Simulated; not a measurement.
# ScSb2N3: from a guess to a relaxed structure, part 2 of 4

The task: take a trial cell of ScSb2N3 to zero force and stress.

DFT PBE, scalar-relativistic, plane waves, PAW.

**3. Coarse relaxation**

File input.yaml:

```yaml
crystal:
  lattice:
    - [5.01142933, 0.0, 0.0]
    - [-2.50571467, 4.34002511, 0.0]
    - [0.0, 0.0, 5.74200909]
  atoms:
    - { symbol: Sc, position: [0.0, 0.0, 0.9924877] }
    - { symbol: Sb, position: [0.33333333, 0.66666667, 0.07202824] }
    - { symbol: Sb, position: [0.66666667, 0.33333333, 0.07202824] }
    - { symbol: "N", position: [0.0, 0.0, 0.31138952] }
    - { symbol: "N", position: [0.33333333, 0.66666667, 0.37504264] }
    - { symbol: "N", position: [0.66666667, 0.33333333, 0.37504264] }
basis:
  ecutwfc: 420
kpoints:
  mp_grid: { grid: [6, 6, 4] }
hamiltonian:
  xc: pbe
scf:
  occupations: { method: gaussian, width: 0.1 }
  lower_state_search: "off"
output:
  forces: true
  stress: true
  eigenvalues: true
relax:
  adjacent_minimum: "off"
  f_tol: 0.04
  max_steps: 70
  cell: { stress_tol: 0.4 }
```

Started as:

```console
$ dft run input.yaml --threads 1 --pin off --max-ram 2560MiB --backend cpu --events-out ev --progress --plain --runs-dir out
```

Standard output:

```text
Warning: RAYON_NUM_THREADS=1 ignored (pool sized by the plan → 1); use --threads N
Engine: dft, aarch64-unknown-linux-gnu
Pseudopotentials: kind: paw
Pseudopotential: Sc, paw, valence charge 11, recommended cutoff 420 eV (normal), Sc.paw
Pseudopotential: Sb, paw, valence charge 15, recommended cutoff 420 eV (normal), Sb.paw
Pseudopotential: N, paw, valence charge 5, recommended cutoff 420 eV (normal), N.paw
Functional definition: PBE
  parameter kappa = 0.804
  parameter beta = 0.06672455060314922
  exchange = pbe_x(kappa = kappa, mu = beta*pi^2/3)
  correlation = pbe_c(beta = beta)
Crystal: 6 atoms, lattice volume = 124.887 Å³
Basis set: ecut = 420 eV, 2473 PW (Γ), exchange–correlation on 72×72×80 points (8 copies of the dense FFT grid, shifted against one another)
Bands: 34, of which v1, the nominal top of the filled ones, is band 28 counted from 1 (27 counted from 0)
Symmetry: 12 space group operations
Space group: P6mm (ITA 183), of the structure as read, at distance tolerance 5.0e-5 Å
k-points: 21 of 144 (time reversal used)
Non-local potential: Sc, projectors of the file, l = 0: 3, l = 1: 2, l = 2: 3, l = 3: 1
Non-local potential: Sb, projectors of the file, l = 0: 2, l = 1: 2, l = 2: 2, l = 3: 2
Non-local potential: N, projectors of the file, l = 0: 2, l = 1: 2, l = 2: 1
PAW form: soft (Blöchl's): semilocal exchange-correlation on the pseudo side does not see the compensation charge
PAW one-centre angular grid: Sc, 590 points (default); XC on 64 Gauss nodes
PAW one-centre angular grid: Sb, 590 points (default); XC on 64 Gauss nodes
PAW one-centre angular grid: N, 110 points (default); XC on 64 Gauss nodes
Initial density: superposition of atomic densities (neutral atoms: chi_scale 0, normalization atom), corrected by the library's trained network
Initial wavefunctions: pseudopotential atomic-orbital guess
Functional: x = pbe(κ = 0.804, μ = 0.2195149727645171), c = pbe(β = 0.06672455060314922)
SCF iter   1: F=—  HF=-16243.602578 eV  |F-HF|=—  |Δ(HF+E_count)|=         —  Δρ=1.78e-2  dr2=8.74e-1  ethr=1.77e-3  ⟨swp⟩=6.2  Hψ=3270  notcnv=0
preconditioner: auto → LDOS  [metal: Δε(μ)=0.030 eV  Ē_g=7.233 eV  σ=0.100 eV  W_gap=0.17  n_scr=22 (ndim 8)  ℏωp=17.6 eV  f_vac=0.177  D(μ)=5.49/eV (n_scr^D=52)  β→1.0]
SCF iter   2: F=—  HF=-16243.533235 eV  |F-HF|=—  |Δ(HF+E_count)|=   6.93e-2  Δρ=4.40e-3  dr2=2.04e-2  ethr=1.56e-3  ⟨swp⟩=2.0  Hψ=973  notcnv=0  defer=14
SCF iter   3: F=—  HF=-16243.538179 eV  |F-HF|=—  |Δ(HF+E_count)|=   4.94e-3  Δρ=2.14e-3  dr2=9.46e-3  ethr=3.65e-5  ⟨swp⟩=2.0  Hψ=1015  notcnv=0  defer=15
SCF iter   4: F=—  HF=-16243.537533 eV  |F-HF|=—  |Δ(HF+E_count)|=   6.46e-4  Δρ=5.02e-4  dr2=5.00e-4  ethr=1.69e-5  ⟨swp⟩=1.5  Hψ=717  notcnv=0  defer=15
SCF iter   5: F=—  HF=-16243.537544 eV  |F-HF|=—  |Δ(HF+E_count)|=   1.11e-5  Δρ=2.14e-4  dr2=1.00e-4  ethr=8.93e-7  ⟨swp⟩=2.0  Hψ=932  notcnv=0  defer=15
SCF iter   6: F=—  HF=-16243.537540 eV  |F-HF|=—  |Δ(HF+E_count)|=   4.15e-6  Δρ=7.93e-5  dr2=1.04e-5  ethr=1.79e-7  ⟨swp⟩=2.0  Hψ=1029  notcnv=0  defer=15
SCF iter   7: F=—  HF=-16243.537594 eV  |F-HF|=—  |Δ(HF+E_count)|=   5.41e-5  Δρ=2.74e-5  dr2=1.16e-6  ethr=1.86e-8  ⟨swp⟩=2.0  Hψ=1030  notcnv=0  defer=15
SCF iter   8: F=—  HF=-16243.537594 eV  |F-HF|=—  |Δ(HF+E_count)|=   4.81e-8  Δρ=8.66e-6  dr2=1.19e-7  ethr=2.06e-9  ⟨swp⟩=3.0  Hψ=1341  notcnv=0  defer=15
SCF iter   9: F=-16243.537594 eV  HF=-16243.537594 eV  |F-HF|=1.03e-8  |Δ(HF+E_count)|=   5.70e-9  Δρ=3.33e-6  dr2=1.75e-8  ethr=1.79e-10  ⟨swp⟩=7.6  Hψ=2623  notcnv=0
SCF 1 converged in 9 iterations: F = -16243.537594 eV  dr2 = 1.75e-8
relax step   1: F+E_penalty+E_count = -16243.53759426 eV  Δ(F+E_penalty+E_count) = +0.000e0 eV  max|allowed force component| = 8.581e0 eV/Å  Δτ_max = 0.0000 Å  P = +21.106 GPa  Ω = 124.887 Å³  (9 SCF iters, dr2 threshold 1.00e-7 eV, accepted)
Crystal: 6 atoms, lattice volume = 136.378 Å³
Basis set: ecut = 420 eV, 2641 PW (Γ), exchange–correlation on 72×72×80 points (8 copies of the dense FFT grid, shifted against one another)
Initial density: handed on by an earlier stage of this run
Initial wavefunctions: those handed on with the density
iter 1 solved again at ethr=1.30e-3 eV; its pass at ethr=3.10e-3 eV (dr2=7.26e-1 eV) is discarded
SCF iter   1: F=—  HF=-16245.975486 eV  |F-HF|=—  |Δ(HF+E_count)|=         —  Δρ=2.79e-2  dr2=7.35e-1  ethr=1.30e-3  ⟨swp⟩=1.0  Hψ=4338  notcnv=0
preconditioner: auto → LDOS  [metal: Δε(μ)=0.039 eV  Ē_g=6.811 eV  σ=0.100 eV  W_gap=0.21  n_scr=22 (ndim 8)  ℏωp=16.8 eV  f_vac=0.147  D(μ)=5.33/eV (n_scr^D=52)  β→1.0]
SCF iter   2: F=—  HF=-16245.841232 eV  |F-HF|=—  |Δ(HF+E_count)|=   1.34e-1  Δρ=8.85e-3  dr2=1.04e-1  ethr=1.30e-3  ⟨swp⟩=3.0  Hψ=1344  notcnv=0  defer=1
SCF iter   3: F=—  HF=-16245.837273 eV  |F-HF|=—  |Δ(HF+E_count)|=   3.96e-3  Δρ=2.94e-3  dr2=1.68e-2  ethr=1.87e-4  ⟨swp⟩=2.0  Hψ=1450  notcnv=0  defer=3
SCF iter   4: F=—  HF=-16245.835194 eV  |F-HF|=—  |Δ(HF+E_count)|=   2.08e-3  Δρ=9.74e-4  dr2=1.40e-3  ethr=3.00e-5  ⟨swp⟩=2.3  Hψ=1319  notcnv=0  defer=4
SCF iter   5: F=—  HF=-16245.835180 eV  |F-HF|=—  |Δ(HF+E_count)|=   1.39e-5  Δρ=2.61e-4  dr2=9.79e-5  ethr=2.50e-6  ⟨swp⟩=3.0  Hψ=1314  notcnv=0  defer=4
SCF iter   6: F=—  HF=-16245.835190 eV  |F-HF|=—  |Δ(HF+E_count)|=   9.84e-6  Δρ=5.77e-5  dr2=3.62e-6  ethr=1.75e-7  ⟨swp⟩=3.0  Hψ=1340  notcnv=0  defer=4
SCF iter   7: F=-16245.835190 eV  HF=-16245.835191 eV  |F-HF|=2.26e-7  |Δ(HF+E_count)|=   1.21e-6  Δρ=1.77e-5  dr2=4.68e-7  ethr=1.07e-9  ⟨swp⟩=8.5  Hψ=3244  notcnv=0
SCF 2 converged in 7 iterations: F = -16245.835190 eV  dr2 = 4.68e-7
relax step   2: F+E_penalty+E_count = -16245.83519050 eV  Δ(F+E_penalty+E_count) = -2.298e0 eV  max|allowed force component| = 2.532e0 eV/Å  Δτ_max = 0.1482 Å  P = +3.763 GPa  Ω = 136.378 Å³  energy of the carried Pulay correction = -1.780e-2 eV  (7 SCF iters, dr2 threshold 6.00e-7 eV, accepted)
Crystal: 6 atoms, lattice volume = 135.199 Å³
Basis set: ecut = 420 eV, 2629 PW (Γ), exchange–correlation on 72×72×80 points (8 copies of the dense FFT grid, shifted against one another)
iter 1 solved again at ethr=9.66e-4 eV; its pass at ethr=3.10e-3 eV (dr2=5.41e-1 eV) is discarded
SCF iter   1: F=—  HF=-16246.571105 eV  |F-HF|=—  |Δ(HF+E_count)|=         —  Δρ=2.70e-2  dr2=5.41e-1  ethr=9.66e-4  ⟨swp⟩=1.3  Hψ=4100  notcnv=0
preconditioner: auto → LDOS  [metal: Δε(μ)=0.020 eV  Ē_g=6.694 eV  σ=0.100 eV  W_gap=0.11  n_scr=22 (ndim 8)  ℏωp=16.9 eV  f_vac=0.101  D(μ)=4.05/eV (n_scr^D=22)  β→1.0]
SCF iter   2: F=—  HF=-16246.521559 eV  |F-HF|=—  |Δ(HF+E_count)|=   4.95e-2  Δρ=7.46e-3  dr2=7.26e-2  ethr=9.66e-4  ⟨swp⟩=2.3  Hψ=1202  notcnv=0
SCF iter   3: F=—  HF=-16246.505931 eV  |F-HF|=—  |Δ(HF+E_count)|=   1.56e-2  Δρ=2.40e-3  dr2=9.16e-3  ethr=1.30e-4  ⟨swp⟩=2.0  Hψ=1197  notcnv=0
SCF iter   4: F=—  HF=-16246.504224 eV  |F-HF|=—  |Δ(HF+E_count)|=   1.71e-3  Δρ=5.54e-4  dr2=2.73e-4  ethr=1.64e-5  ⟨swp⟩=2.1  Hψ=1117  notcnv=0
SCF iter   5: F=—  HF=-16246.504177 eV  |F-HF|=—  |Δ(HF+E_count)|=   4.76e-5  Δρ=1.63e-4  dr2=4.03e-5  ethr=4.88e-7  ⟨swp⟩=2.1  Hψ=1244  notcnv=0
SCF iter   6: F=—  HF=-16246.504185 eV  |F-HF|=—  |Δ(HF+E_count)|=   8.37e-6  Δρ=4.31e-5  dr2=2.09e-6  ethr=7.19e-8  ⟨swp⟩=3.0  Hψ=1359  notcnv=0
SCF iter   7: F=-16246.504185 eV  HF=-16246.504185 eV  |F-HF|=4.57e-9  |Δ(HF+E_count)|=   1.20e-7  Δρ=1.13e-5  dr2=1.32e-7  ethr=1.07e-9  ⟨swp⟩=7.4  Hψ=3232  notcnv=0
SCF 3 converged in 7 iterations: F = -16246.504185 eV  dr2 = 1.32e-7
relax step   3: F+E_penalty+E_count = -16246.50418522 eV  Δ(F+E_penalty+E_count) = -6.690e-1 eV  max|allowed force component| = 1.382e0 eV/Å  Δτ_max = 0.1949 Å  P = -0.342 GPa  Ω = 135.199 Å³  energy of the carried Pulay correction = -1.604e-2 eV  (7 SCF iters, dr2 threshold 6.00e-7 eV, accepted)
[... from here on, the SCF cycles and remarks between the steps are left out ...]
relax step   4: F+E_penalty+E_count = -16247.13578142 eV  Δ(F+E_penalty+E_count) = -6.316e-1 eV  max|allowed force component| = 1.208e0 eV/Å  Δτ_max = 0.1950 Å  P = -2.546 GPa  Ω = 131.378 Å³  energy of the carried Pulay correction = -1.025e-2 eV  (7 SCF iters, dr2 threshold 6.00e-7 eV, accepted)
relax step   5: F+E_penalty+E_count = -16247.81669673 eV  Δ(F+E_penalty+E_count) = -6.809e-1 eV  max|allowed force component| = 1.101e0 eV/Å  Δτ_max = 0.1951 Å  P = -3.659 GPa  Ω = 126.464 Å³  energy of the carried Pulay correction = -2.538e-3 eV  (8 SCF iters, dr2 threshold 6.00e-7 eV, accepted)
relax step   6: F+E_penalty+E_count = -16248.55468499 eV  Δ(F+E_penalty+E_count) = -7.380e-1 eV  max|allowed force component| = 1.519e0 eV/Å  Δτ_max = 0.1951 Å  P = -4.116 GPa  Ω = 120.924 Å³  energy of the carried Pulay correction = +6.522e-3 eV  (7 SCF iters, dr2 threshold 6.00e-7 eV, accepted)
relax step   7: F+E_penalty+E_count = -16249.35187290 eV  Δ(F+E_penalty+E_count) = -7.972e-1 eV  max|allowed force component| = 2.152e0 eV/Å  Δτ_max = 0.1951 Å  P = -4.266 GPa  Ω = 115.206 Å³  energy of the carried Pulay correction = +1.631e-2 eV  (7 SCF iters, dr2 threshold 6.00e-7 eV, accepted)
relax step   8: F+E_penalty+E_count = -16250.18651460 eV  Δ(F+E_penalty+E_count) = -8.346e-1 eV  max|allowed force component| = 2.710e0 eV/Å  Δτ_max = 0.1950 Å  P = -3.830 GPa  Ω = 109.554 Å³  energy of the carried Pulay correction = +2.646e-2 eV  (7 SCF iters, dr2 threshold 6.00e-7 eV, accepted)
relax step   9: F+E_penalty+E_count = -16250.97624163 eV  Δ(F+E_penalty+E_count) = -7.897e-1 eV  max|allowed force component| = 2.889e0 eV/Å  Δτ_max = 0.1926 Å  P = -3.819 GPa  Ω = 104.635 Å³  energy of the carried Pulay correction = +3.571e-2 eV  (7 SCF iters, dr2 threshold 6.00e-7 eV, accepted)
relax step  10: F+E_penalty+E_count = -16251.71953860 eV  Δ(F+E_penalty+E_count) = -7.433e-1 eV  max|allowed force component| = 2.272e0 eV/Å  Δτ_max = 0.1947 Å  P = -4.314 GPa  Ω = 100.439 Å³  energy of the carried Pulay correction = +4.391e-2 eV  (7 SCF iters, dr2 threshold 6.00e-7 eV, accepted)
relax step  11: F+E_penalty+E_count = -16252.44772287 eV  Δ(F+E_penalty+E_count) = -7.282e-1 eV  max|allowed force component| = 1.507e0 eV/Å  Δτ_max = 0.1982 Å  P = -3.037 GPa  Ω = 95.282 Å³  energy of the carried Pulay correction = +5.442e-2 eV  (7 SCF iters, dr2 threshold 6.00e-7 eV, accepted)
relax step  12: F+E_penalty+E_count = -16253.03603598 eV  Δ(F+E_penalty+E_count) = -5.883e-1 eV  max|allowed force component| = 1.288e0 eV/Å  Δτ_max = 0.1950 Å  P = +1.286 GPa  Ω = 89.815 Å³  energy of the carried Pulay correction = +6.612e-2 eV  (7 SCF iters, dr2 threshold 6.00e-7 eV, accepted)
relax step  13: F+E_penalty+E_count = -16253.20217370 eV  Δ(F+E_penalty+E_count) = -1.661e-1 eV  max|allowed force component| = 1.224e-1 eV/Å  Δτ_max = 0.1020 Å  P = +1.294 GPa  Ω = 90.804 Å³  energy of the carried Pulay correction = +6.396e-2 eV  (6 SCF iters, dr2 threshold 6.00e-7 eV, accepted)
relax step  14: F+E_penalty+E_count = -16253.20803700 eV  Δ(F+E_penalty+E_count) = -5.863e-3 eV  max|allowed force component| = 1.200e-2 eV/Å  Δτ_max = 0.0223 Å  P = -0.341 GPa  Ω = 91.546 Å³  energy of the carried Pulay correction = +6.236e-2 eV  (6 SCF iters, dr2 threshold 6.00e-7 eV, accepted)
relax step  15: F+E_penalty+E_count = -16253.20893600 eV  Δ(F+E_penalty+E_count) = -8.990e-4 eV  max|allowed force component| = 2.621e-3 eV/Å  Δτ_max = 0.0018 Å  P = -0.018 GPa  Ω = 91.275 Å³  energy of the carried Pulay correction = +6.294e-2 eV  (6 SCF iters, dr2 threshold 6.00e-7 eV, accepted)
Basis set: ecut = 420 eV, 1749 PW (Γ), exchange–correlation on 72×72×60 points (8 copies of the dense FFT grid, shifted against one another)
Initial wavefunctions: pseudopotential atomic-orbital guess (no wavefunctions were taken with the density)
iter 1 solved again at ethr=2.51e-7 eV; its pass at ethr=3.10e-3 eV (dr2=1.40e-4 eV) is discarded
SCF iter   1: F=—  HF=-16253.195609 eV  |F-HF|=—  |Δ(HF+E_count)|=         —  Δρ=4.08e-4  dr2=2.12e-5  ethr=2.51e-7  ⟨swp⟩=3.0  Hψ=4601  notcnv=0
preconditioner: auto → Kerker (q_TF=auto, 2.515 Å⁻¹)  [metal: Δε(μ)=0.047 eV  Ē_g=8.140 eV  σ=0.100 eV  W_gap=0.26  n_scr=26 (ndim 8)  ℏωp=20.6 eV  f_vac=0.000  D(μ)=3.46/eV (n_scr^D=26)]
SCF iter   2: F=—  HF=-16253.195670 eV  |F-HF|=—  |Δ(HF+E_count)|=   6.09e-5  Δρ=2.10e-4  dr2=4.49e-6  ethr=3.78e-8  ⟨swp⟩=2.0  Hψ=978  notcnv=0
SCF iter   3: F=—  HF=-16253.195695 eV  |F-HF|=—  |Δ(HF+E_count)|=   2.45e-5  Δρ=2.74e-5  dr2=1.14e-7  ethr=8.02e-9  ⟨swp⟩=2.0  Hψ=1008  notcnv=0
iter 4 did not close the SCF: its close was put off for the readings that it lacked (scf_convergence_deferred on its scf_iter line)
SCF iter   4: F=-16253.195695 eV  HF=-16253.195695 eV  |F-HF|=1.80e-10  |Δ(HF+E_count)|=   3.61e-7  Δρ=1.98e-6  dr2=2.59e-9  ethr=2.04e-10  ⟨swp⟩=2.0  Hψ=1008  notcnv=0
iter 5 did not close the SCF: its close was put off for the readings that it lacked (scf_convergence_deferred on its scf_iter line)
SCF iter   5: F=-16253.195695 eV  HF=-16253.195695 eV  |F-HF|=8.00e-11  |Δ(HF+E_count)|=  4.69e-10  Δρ=4.63e-7  dr2=2.67e-10  ethr=4.62e-12  ⟨swp⟩=2.9  Hψ=1332  notcnv=0
SCF iter   6: F=-16253.195695 eV  HF=-16253.195695 eV  |F-HF|=1.82e-12  |Δ(HF+E_count)|=  2.18e-11  Δρ=1.49e-7  dr2=2.35e-11  ethr=1.00e-12  ⟨swp⟩=2.0  Hψ=1922  notcnv=0
SCF 16 converged in 6 iterations: F = -16253.195695 eV  dr2 = 2.35e-11
relax step  16: F+E_penalty+E_count = -16253.19569513 eV  Δ(F+E_penalty+E_count) = +1.324e-2 eV  max|allowed force component| = 2.619e-3 eV/Å  Δτ_max = 0.0000 Å  P = -0.251 GPa  Ω = 91.275 Å³  stress off target by 3.21e-1 GPa  SCF on the basis re-selected at this cell (its energy is not comparable with the rows above)  (6 SCF iters)
basis re-selected at this cell: Δ(F+E_penalty+E_count) = +1.324e-2 eV, ΔP = -0.233 GPa vs the last step (what re-selecting the basis moved, of the pressure what is left beyond the Pulay correction that the steps carried, after the strain that the cell walked since its last selection, with what the two solves' SCF thresholds leave and, on support functions, any second-order correction that the steps lacked; it is no measure of the basis error at this ecutwfc). The dense FFT grid was sized anew with the basis: this SCF ran on 36×36×30 points, the steps before it on 36×36×40, so part of this shift can come from that change (see relax.cell in the input reference). This SCF's stress stands 3.21e-1 GPa from its target on what of the cell is left free (relax.cell.stress_tol is 4.00e-1 GPa) and its largest allowed force component is 2.62e-3 eV/Å (relax.f_tol is 4.00e-2 eV/Å): within both
SCF converged after 6 iterations
Free energy (F): -16253.195695 eV
Harris-Foulkes:  -16253.195695 eV  (|F-HF|=1.82e-12)
Internal energy: -16253.178388 eV  (E = F + TS)
E sigma→0 (E₀):  -16253.187042 eV
Entropy (-TS):   -0.017307 eV (-2.885 meV/atom)
Fermi energy:    11.024142 eV
--- Per-component energies (eV) ---
  E_band       = -393.784036
  E_kinetic    = 1055.652910
  E_local      = -4058.010021  (includes V_loc(G=0)·N_el)
  E_nonlocal   = 946.430457
  E_hartree    = 1686.728352
  E_xc         = -560.273689
  E_vxc        = -549.238234  (∫ρ·V_xc dr)
  E_paw        = -10487.277175  (= ΣΔE_a)
  E_vpaw       = -1162.075854  (= ΣTr[D̂ρ^β])
  E_aug_tail   = 0.000276  (compensation charges beyond the density's cutoff)
  E_ewald      = -4836.429498
  E_smearing   = -0.017307  (= −TS)
  E_closure    = -0.000000  (closes the sum)
  Σ components = -16253.195695   (vs F -16253.195695, Δ=0.00e0)
--- Forces (eV/Å), atoms counted from 1 ---
  atom   1  Sc    -0.00000000    -0.00000000     0.00261944
  atom   2  Sb    -0.00000000    -0.00000000    -0.00210000
  atom   3  Sb     0.00000000     0.00000000    -0.00210000
  atom   4  N     -0.00000000     0.00000000    -0.00002052
  atom   5  N     -0.00000000    -0.00000000     0.00080043
  atom   6  N      0.00000000     0.00000000     0.00080043
  max |Σ_I F_I| component: 2.19e-7 eV/Å
--- Stress (GPa, compression-positive) ---
       -0.216039       0.000000      -0.000000
        0.000000      -0.216039       0.000000
       -0.000000       0.000000      -0.321416
  P = ⅓ Tr σ = -0.2512 GPa (-2.512 kbar)
--- Band table (eV; the first three rows and the last of 21) ---
  k-point 0: bands = ["-38.4036", "-18.3277", "-18.3277", "-18.2963", "-18.2242", "-18.2242", "-18.2009", "-18.2009", "-18.1655", "-18.1327", "-18.1327", "-17.0591", "-17.0591", "-16.8967", "-4.4530", "-2.0743", "-1.7537", "3.6459", "4.8199", "6.2247", "6.2247", "6.4485", "7.6039", "7.6039", "7.9972", "10.2118", "10.8910", "10.8910", "11.3381", "11.3381", "13.1321", "13.1321", "14.2830", "14.4803"]
  k-point 1: bands = ["-38.4031", "-18.3277", "-18.3277", "-18.2863", "-18.2238", "-18.2238", "-18.2030", "-18.2030", "-18.1553", "-18.1347", "-18.1347", "-17.0576", "-17.0576", "-16.9244", "-4.0221", "-1.9576", "-1.7486", "1.2686", "4.3264", "6.7322", "6.7322", "7.5766", "7.5766", "7.9827", "9.1390", "10.1414", "10.1414", "10.5691", "10.5691", "11.2057", "14.1482", "14.1482", "14.2707", "14.4978"]
  k-point 2: bands = ["-38.4027", "-18.3276", "-18.3276", "-18.2762", "-18.2233", "-18.2233", "-18.2051", "-18.2051", "-18.1451", "-18.1368", "-18.1368", "-17.0560", "-17.0560", "-16.9518", "-3.1152", "-2.4464", "-1.8208", "0.4877", "3.2831", "7.5310", "7.5310", "7.5656", "8.0558", "8.0558", "8.2800", "8.2800", "10.4461", "10.4461", "11.6775", "13.2758", "14.2615", "14.5156", "14.5156", "15.1615"]
  k-point 20: bands = ["-38.4026", "-18.4041", "-18.3200", "-18.3200", "-18.2132", "-18.1716", "-18.1716", "-18.1647", "-18.1647", "-18.1445", "-18.1278", "-17.0589", "-17.0589", "-16.9496", "-2.4869", "-2.4869", "-1.4361", "0.3603", "0.3603", "7.0987", "7.8082", "8.1610", "8.1610", "8.2709", "9.4706", "9.4706", "11.3722", "12.0805", "12.0805", "13.4850", "13.4850", "14.3296", "14.3296", "15.2709"]
--- Relaxed structure (15 steps of the walk, 15 accepted, 1 SCFs on fresh bases) ---
  F+E_penalty+E_count = -16253.19569513 eV   max|allowed force component| = 2.619e-3 eV/Å   (the final SCF, on the basis selected at the relaxed cell)
  cell:  # Å, volume = 91.2753 Å³
    - [5.007257646670379, 2.884348412553562e-9, -1.4355570457968697e-26]
    - [-2.5036288258331076, 4.336412323868258, -2.1582575008678748e-17]
    - [-2.7747277172139876e-33, -2.855452187469312e-17, 4.203611324372391]
  atoms:
    - { symbol: Sc, position: [-4.6053927819224555e-18, -9.210785554655133e-18, 0.6162467535357132] }
    - { symbol: Sb, position: [0.3333333333333332, 0.6666666666666665, 0.11638954994454945] }
    - { symbol: Sb, position: [0.6666666666666665, 0.33333333333333326, 0.11638954994454945] }
    - { symbol: N, position: [-2.388162482825903e-18, -4.776324960886375e-18, 0.11628683160914297] }
    - { symbol: N, position: [0.3333333333333332, 0.6666666666666665, 0.6163531474830224] }
    - { symbol: N, position: [0.6666666666666665, 0.33333333333333326, 0.6163531474830224] }
```

Run time: 2.7 min. Hardware: 1 thread of Arm Neoverse V1, shared host; peak memory 0.39 GiB.

Step by step:

```csv
step,E - E(step 1) (eV/cell),largest force component (eV/Å),pressure (GPa),volume (Å³)
1,0.0000,8.5809,21.11,124.89
2,-2.2976,2.5321,3.76,136.38
3,-2.9666,1.3819,-0.34,135.20
4,-3.5982,1.2080,-2.55,131.38
5,-4.2791,1.1010,-3.66,126.46
6,-5.0171,1.5192,-4.12,120.92
7,-5.8143,2.1515,-4.27,115.21
8,-6.6489,2.7100,-3.83,109.55
9,-7.4386,2.8895,-3.82,104.64
10,-8.1819,2.2719,-4.31,100.44
11,-8.9101,1.5073,-3.04,95.28
12,-9.4984,1.2884,1.29,89.82
13,-9.6646,0.1224,1.29,90.80
14,-9.6704,0.0120,-0.34,91.55
15,-9.6713,0.0026,-0.02,91.28
16,-9.6581,0.0026,-0.25,91.28
```

Step 1 is the start. Step 16 repeats the geometry before it on a plane-wave basis chosen anew for that cell, so its energy need not be comparable with the rows above.

|  | before | after | change |
| --- | --- | --- | --- |
| a (Å) | 5.011 | 5.007 | -0.1 % |
| b (Å) | 5.011 | 5.007 | -0.1 % |
| c (Å) | 5.742 | 4.204 | -26.8 % |
| volume (Å³/atom) | 20.81 | 15.21 | -26.9 % |
| shortest distance (Å) | 1.740 | 2.102 | +20.8 % |
| space group (0.01 Å) | P6mm | P6/mmm | changed |

Forces and stress were held to the start's 12 operations: a distortion of lower symmetry was not tested.

(Continued in part 3 of 4.)
